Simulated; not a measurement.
# SrMoO3: the cost of one run

Method: DFT PBE, scalar-relativistic, plane waves, PAW.

3 further runs of the same task are left out: 1 that didn't finish, 2 set aside as unsound or not needed.

## 1. The system as given

It takes space group Pm-3m (No. 221, cubic). The conventional cell has a = 3.859 Å, b = 3.859 Å, c = 3.859 Å, α = 90.00°, β = 90.00°, γ = 90.00°. Sr (site symmetry m-3m) has 12 O at 2.73 Å as nearest neighbours. V (site symmetry m-3m) has 6 O at 1.93 Å as nearest neighbours. O (site symmetry 4/mmm) is surrounded by 2 V at 1.93 Å and 4 Sr at 2.73 Å.

Coordinates:

```cif
data_structure
_symmetry_space_group_name_H-M 'Pm-3m'
_symmetry_Int_Tables_number 221
_cell_length_a 3.8589
_cell_length_b 3.8589
_cell_length_c 3.8589
_cell_angle_alpha 90.000
_cell_angle_beta 90.000
_cell_angle_gamma 90.000
_cell_volume 57.46
loop_
_atom_site_label
_atom_site_type_symbol
_atom_site_symmetry_multiplicity
_atom_site_Wyckoff_symbol
_atom_site_fract_x
_atom_site_fract_y
_atom_site_fract_z
_atom_site_occupancy
Sr1 Sr 1 b 0.50000 0.50000 0.50000 1
V1 V 1 a 0.00000 0.00000 0.00000 1
O1 O 3 d 0.50000 0.00000 0.00000 1
```

This cell was relaxed beforehand with the same method: volume 11.49 Å³/atom, gap on the mesh none (metal), site moments up to 0.3 μB.

## 2. Swap V → Mo

The start of SrMoO3: fractional positions of relaxed SrVO3, cell scaled by 1.001, a guess from tabulated radii. Atoms that may carry a moment start with parallel spins.

## 3. A first look at the start (SrMoO3)

input.yaml

```yaml
crystal:
  lattice:
    - [3.8634621324, 0.0, 0.0]
    - [0.0, 3.8634621324, 0.0]
    - [0.0, 0.0, 3.8634621324]
  atoms:
    - { symbol: Sr, position: [0.5, 0.5, 0.5] }
    - { symbol: Mo, position: [0.0, 0.0, 0.0], spin: 1.0 }
    - { symbol: O, position: [0.5, 0.0, 0.0] }
    - { symbol: O, position: [0.0, 0.5, 0.0] }
    - { symbol: O, position: [0.0, 0.0, 0.5] }
basis:
  ecutwfc: 420
kpoints:
  mp_grid: { grid: [6, 6, 6] }
hamiltonian:
  xc: pbe
scf:
  occupations: { method: gaussian, width: 0.1 }
  lower_state_search: "off"
output:
  forces: true
  stress: true
  eigenvalues: true
  populations: true
magnetization:
  spin_polarized: true
```

Run with:

```
> dft run input.yaml --threads 1 --pin off --max-ram 2560MiB --backend cpu --events-out ev --progress --plain --runs-dir out
```

Q: Estimate wall time and peak memory on 1 thread of Intel Xeon Platinum 8175M at 2.50GHz (Skylake/Cascade Lake), shared host.

About 6.5 s, with a peak of 0.4 GiB.
